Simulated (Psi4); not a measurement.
# CH4Be (BeMeH) at BLYP/def2-TZVPP

Aim: the energy change on altering one bond length of CH4Be (BeMeH) at BLYP/def2-TZVPP, from 2 runs. Input form: a QCSchema input.

The results are computed with Psi4 1.11.

1 further run of the same task is left out (set aside as unsound or not needed).

## Step 1: The structure to begin with

CH4Be has 6 atoms, charge 0, and is taken as a singlet. As SMILES, `[H][Be][CH3]`. Geometry: a GFN2-xTB relaxation, a rough one for these elements and not checked as a minimum.

Bond lengths: Be1–C2 1.726 Å, C2–H3 1.092 Å, C2–H4 1.092 Å, C2–H5 1.092 Å, Be1–H6 1.281 Å. Angles: Be1–C2–H3 114.5°, Be1–C2–H4 114.2°, Be1–C2–H5 114.2°, C2–Be1–H6 179.6°, H3–C2–H4 104.2°, H3–C2–H5 104.3°, H4–C2–H5 104.2°.

## Step 2: Energy and forces at BLYP/def2-TZVPP

The input, job.json:

```json
{
  "schema_name": "qcschema_input",
  "schema_version": 1,
  "molecule": {
    "schema_name": "qcschema_molecule",
    "schema_version": 2,
    "symbols": ["Be", "C", "H", "H", "H", "H"],
    "geometry": [-0.01536347, 0.01120608, -2.19538933, 0.00311805, 0.00039684, 1.06571105, -0.81343261, 1.68459635, 1.9326607, 1.88611675, -0.13674058, 1.89925034, -1.04040762, -1.56503338, 1.91344219, -0.0200311, 0.00555579, -4.61569385],
    "molecular_charge": 0,
    "molecular_multiplicity": 1,
    "fix_symmetry": "c1"
  },
  "driver": "gradient",
  "model": {
    "method": "blyp",
    "basis": "def2-TZVPP"
  },
  "keywords": {
    "puream": true,
    "e_convergence": 1e-09,
    "d_convergence": 1e-08,
    "scf_type": "pk",
    "dft_radial_points": 99,
    "dft_spherical_points": 590
  }
}
```

Started as:

```bash
$ psi4 --qcschema job.json -n 1 --memory 1600MB
```

stdout, cut to the lines that bear on the results:

```text
[...]
  Running in c1 symmetry.
[...]
  Nuclear repulsion =   22.808945074103097
[...]
  Multiplicity = 1
[...]
  Nalpha       = 7
  Nbeta        = 7
[...]
    Number of basis functions: 106
[...]
   @RKS iter   1:   -54.73258969826146   -1.43305e-01   9.36057e-03 DIIS/ADIIS
[...]
   @RKS iter  10:   -55.22096204231158   -1.05089e-11   7.58922e-09 DIIS
[...]
    Orbital Energies [Eh]
    ---------------------
    Doubly Occupied:
       1A     -9.867782     2A     -3.846979     3A     -0.598753
       4A     -0.333692     5A     -0.333525     6A     -0.294980
       7A     -0.257284
[...]
  @RKS Final Energy:   -55.22096204231158
   => Energetics <=
    Nuclear Repulsion Energy =             22.8089450741030966
    One-Electron Energy =                -117.9643661807324690
    Two-Electron Energy =                  49.6838065975720014
    DFT Exchange-Correlation Energy =      -9.7493475332542001
    Empirical Dispersion Energy =           0.0000000000000000
    VV10 Nonlocal Energy =                  0.0000000000000000
    Total Energy =                        -55.2209620423115766
[...]
 Multipole Moments:
 ------------------------------------------------------------------------------------
     Multipole            Electronic (a.u.)      Nuclear  (a.u.)        Total (a.u.)
 ------------------------------------------------------------------------------------
 L = 1.  Multiply by 2.5417464519 to convert [e a0] to [Debye]
 Dipole X            :         -0.0202356            0.0190859           -0.0011497
 Dipole Y            :          0.0199497           -0.0169877            0.0029619
 Dipole Z            :         -1.8296657            2.0172748            0.1876091
 Magnitude           :                                                    0.1876360
[...]
  -Total Gradient:
     Atom            X                  Y                   Z
    ------   -----------------  -----------------  -----------------
       1       -0.000197711540     0.000141655000    -0.032023744572
       2       -0.000132390382     0.000136734235     0.010680130052
       3        0.003573333259    -0.007223250114     0.001207401887
       4       -0.007798141488     0.000521337091     0.001384572094
       5        0.004455327234     0.006484672792     0.001298133491
       6        0.000099498445    -0.000061201290     0.017453289746
[...]
```

The result, in JSON:

```text
{
 "driver": "gradient",
 "model": {
  "method": "blyp",
  "basis": "def2-TZVPP"
 },
 "success": true,
 "return_result": [-0.00019771153984256973, 0.00014165500009908228, -0.032023744572179935, -0.00013239038161754662, 0.00013673423452177516, 0.010680130052291348, 0.0035733332591351974, -0.007223250114157143, 0.001207401886926654, -0.007798141487561555, 0.000521337090603053, 0.0013845720937673556, 0.004455327234064291, 0.006484672791785717, 0.0012981334906521924, 9.949844546323645e-05, -6.120129014412708e-05, 0.017453289746371767],
 "properties": {
  "calcinfo_nbasis": 106,
  "calcinfo_nmo": 106,
  "calcinfo_nalpha": 7,
  "calcinfo_nbeta": 7,
  "calcinfo_natom": 6,
  "nuclear_repulsion_energy": 22.808945074103097,
  "return_energy": -55.22096204231158,
  "return_gradient": [-0.00019771153984256973, 0.00014165500009908228, -0.032023744572179935, -0.00013239038161754662, 0.00013673423452177516, 0.010680130052291348, 0.0035733332591351974, -0.007223250114157143, 0.001207401886926654, -0.007798141487561555, 0.000521337090603053, 0.0013845720937673556, 0.004455327234064291, 0.006484672791785717, 0.0012981334906521924, 9.949844546323645e-05, -6.120129014412708e-05, 0.017453289746371767],
  "scf_one_electron_energy": -117.96436618073247,
  "scf_two_electron_energy": 49.683806597572,
  "scf_xc_energy": -9.7493475332542,
  "scf_dipole_moment": [-0.0011497139227071053, 0.002961947791628783, 0.18760910412513887],
  "scf_total_energy": -55.22096204231158,
  "scf_total_gradient": [-0.00019771153984256973, 0.00014165500009908228, -0.032023744572179935, -0.00013239038161754662, 0.00013673423452177516, 0.010680130052291348, 0.0035733332591351974, -0.007223250114157143, 0.001207401886926654, -0.007798141487561555, 0.000521337090603053, 0.0013845720937673556, 0.004455327234064291, 0.006484672791785717, 0.0012981334906521924, 9.949844546323645e-05, -6.120129014412708e-05, 0.017453289746371767],
  "scf_iterations": 10
 }
}
```

Run time: 12 s. Hardware: 1 thread of AMD EPYC 9R45 (Zen 5), shared host; peak memory 0.65 GiB.

## Step 3: The distorted shape, same level

The input, input.json:

```json
{
  "schema_name": "qcschema_input",
  "schema_version": 1,
  "molecule": {
    "schema_name": "qcschema_molecule",
    "schema_version": 2,
    "symbols": ["Be", "C", "H", "H", "H", "H"],
    "geometry": [-0.9569044, 0.07977857, -2.61217787, -0.93842288, 0.06896933, 0.6489225, -1.75497353, 1.75316885, 1.51587216, 1.88611675, -0.13674058, 1.89925034, -1.98194854, -1.49646089, 1.49665364, -0.96157202, 0.07412829, -5.0324824],
    "molecular_charge": 0,
    "molecular_multiplicity": 1,
    "fix_symmetry": "c1",
    "fix_com": true,
    "fix_orientation": true
  },
  "driver": "gradient",
  "model": {
    "method": "blyp",
    "basis": "def2-TZVPP"
  },
  "keywords": {
    "reference": "rks",
    "puream": true,
    "e_convergence": 1e-09,
    "d_convergence": 1e-08,
    "scf_type": "pk",
    "dft_radial_points": 99,
    "dft_spherical_points": 590,
    "scf_properties": ["MULLIKEN_CHARGES", "WIBERG_LOWDIN_INDICES", "DIPOLE"]
  }
}
```

Started as:

```bash
$ psi4 --qcschema input.json -n 1 --memory 1600MB
```

stdout, cut to the lines that bear on the results:

```text
[...]
  Running in c1 symmetry.
[...]
  Nuclear repulsion =   21.561190356859672
[...]
  Multiplicity = 1
[...]
  Nalpha       = 7
  Nbeta        = 7
[...]
    Number of basis functions: 106
[...]
   @RKS iter   1:   -54.57608819131825   -9.28975e-02   9.71490e-03 ADIIS/DIIS
[...]
   @RKS iter  11:   -55.15594966407453   -8.04121e-11   5.54832e-09 DIIS
[...]
    Orbital Energies [Eh]
    ---------------------
    Doubly Occupied:
       1A     -9.911205     2A     -3.853402     3A     -0.583971
       4A     -0.343671     5A     -0.302001     6A     -0.285921
       7A     -0.259186
[...]
  @RKS Final Energy:   -55.15594966407453
   => Energetics <=
    Nuclear Repulsion Energy =             21.5611903568596723
    One-Electron Energy =                -115.4117392635550061
    Two-Electron Energy =                  48.3184017390471325
    DFT Exchange-Correlation Energy =      -9.6238024964263289
    Empirical Dispersion Energy =           0.0000000000000000
    VV10 Nonlocal Energy =                  0.0000000000000000
    Total Energy =                        -55.1559496640745337
[...]
 Multipole Moments:
 ------------------------------------------------------------------------------------
     Multipole            Electronic (a.u.)      Nuclear  (a.u.)        Total (a.u.)
 ------------------------------------------------------------------------------------
 L = 1.  Multiply by 2.5417464519 to convert [e a0] to [Debye]
 Dipole X            :         12.0557601          -12.2705322           -0.2147721
 Dipole Y            :         -0.9086096            0.9270259            0.0184163
 Dipole Z            :          6.7858780           -6.6758827            0.1099953
 Magnitude           :                                                    0.2420025
[...]
  -Total Gradient:
     Atom            X                  Y                   Z
    ------   -----------------  -----------------  -----------------
       1       -0.007613287243     0.000663995534    -0.032981831859
       2       -0.054962446280     0.004116417081    -0.010788475379
       3       -0.005811934627    -0.006541330510    -0.003383391061
       4        0.072363771556    -0.005279773621     0.033399227002
       5       -0.004918095121     0.007160145168    -0.003288586251
       6        0.000941905754    -0.000119436895     0.017043164527
[...]
```

The result, in JSON:

```text
{
 "driver": "gradient",
 "model": {
  "method": "blyp",
  "basis": "def2-TZVPP"
 },
 "success": true,
 "return_result": [-0.007613287242844893, 0.0006639955341670766, -0.03298183185945962, -0.05496244627967921, 0.0041164170809861265, -0.010788475378833956, -0.005811934627160717, -0.006541330510245441, -0.0033833910607774242, 0.07236377155556528, -0.00527977362060086, 0.03339922700233387, -0.004918095121101404, 0.007160145167704551, -0.003288586250875275, 0.0009419057537200823, -0.00011943689497335243, 0.01704316452694031],
 "properties": {
  "calcinfo_nbasis": 106,
  "calcinfo_nmo": 106,
  "calcinfo_nalpha": 7,
  "calcinfo_nbeta": 7,
  "calcinfo_natom": 6,
  "nuclear_repulsion_energy": 21.561190356859672,
  "return_energy": -55.155949664074534,
  "return_gradient": [-0.007613287242844893, 0.0006639955341670766, -0.03298183185945962, -0.05496244627967921, 0.0041164170809861265, -0.010788475378833956, -0.005811934627160717, -0.006541330510245441, -0.0033833910607774242, 0.07236377155556528, -0.00527977362060086, 0.03339922700233387, -0.004918095121101404, 0.007160145167704551, -0.003288586250875275, 0.0009419057537200823, -0.00011943689497335243, 0.01704316452694031],
  "scf_one_electron_energy": -115.411739263555,
  "scf_two_electron_energy": 48.31840173904713,
  "scf_xc_energy": -9.623802496426329,
  "scf_dipole_moment": [-0.21477211529071916, 0.01841631827480794, 0.10999530138213309],
  "scf_total_energy": -55.155949664074534,
  "scf_total_gradient": [-0.007613287242844893, 0.0006639955341670766, -0.03298183185945962, -0.05496244627967921, 0.0041164170809861265, -0.010788475378833956, -0.005811934627160717, -0.006541330510245441, -0.0033833910607774242, 0.07236377155556528, -0.00527977362060086, 0.03339922700233387, -0.004918095121101404, 0.007160145167704551, -0.003288586250875275, 0.0009419057537200823, -0.00011943689497335243, 0.01704316452694031],
  "scf_iterations": 11
 }
}
```

Wall time 13 s (1 thread of AMD EPYC 9R45 (Zen 5), shared host); peak memory 0.65 GiB.

## Step 4: What came out

Level: BLYP/def2-TZVPP.

```
                                                         quantity         value
                                        first shape: total energy  -55.22096 Eh
                                       first shape: dipole moment        0.48 D
                                         first shape: HOMO energy      -7.00 eV
                                         first shape: LUMO energy      -0.94 eV
                                       first shape: HOMO–LUMO gap       6.06 eV
                            first shape: largest force on an atom    1.647 eV/Å
                                    distorted shape: total energy  -55.15595 Eh
                                   distorted shape: dipole moment        0.62 D
                                     distorted shape: HOMO energy      -7.05 eV
                                     distorted shape: LUMO energy      -1.80 eV
                                   distorted shape: HOMO–LUMO gap       5.25 eV
                        distorted shape: largest force on an atom    4.107 eV/Å
energy change with the C2–H4 bond stretched from 1.092 to 1.638 Å      1.769 eV
```

**Reading.** With the C2–H4 bond stretched from 1.092 to 1.638 Å the energy rises by 1.77 eV (41 kcal/mol). The first shape isn't relaxed at this level, so the change isn't measured from a minimum. The largest force (first shape) is 1.65 eV/Å: the shape isn't a stationary point for this species at this level. Mulliken charges (distorted shape) run from -0.26 on C2 to +0.21 on Be1; they depend strongly on the basis.
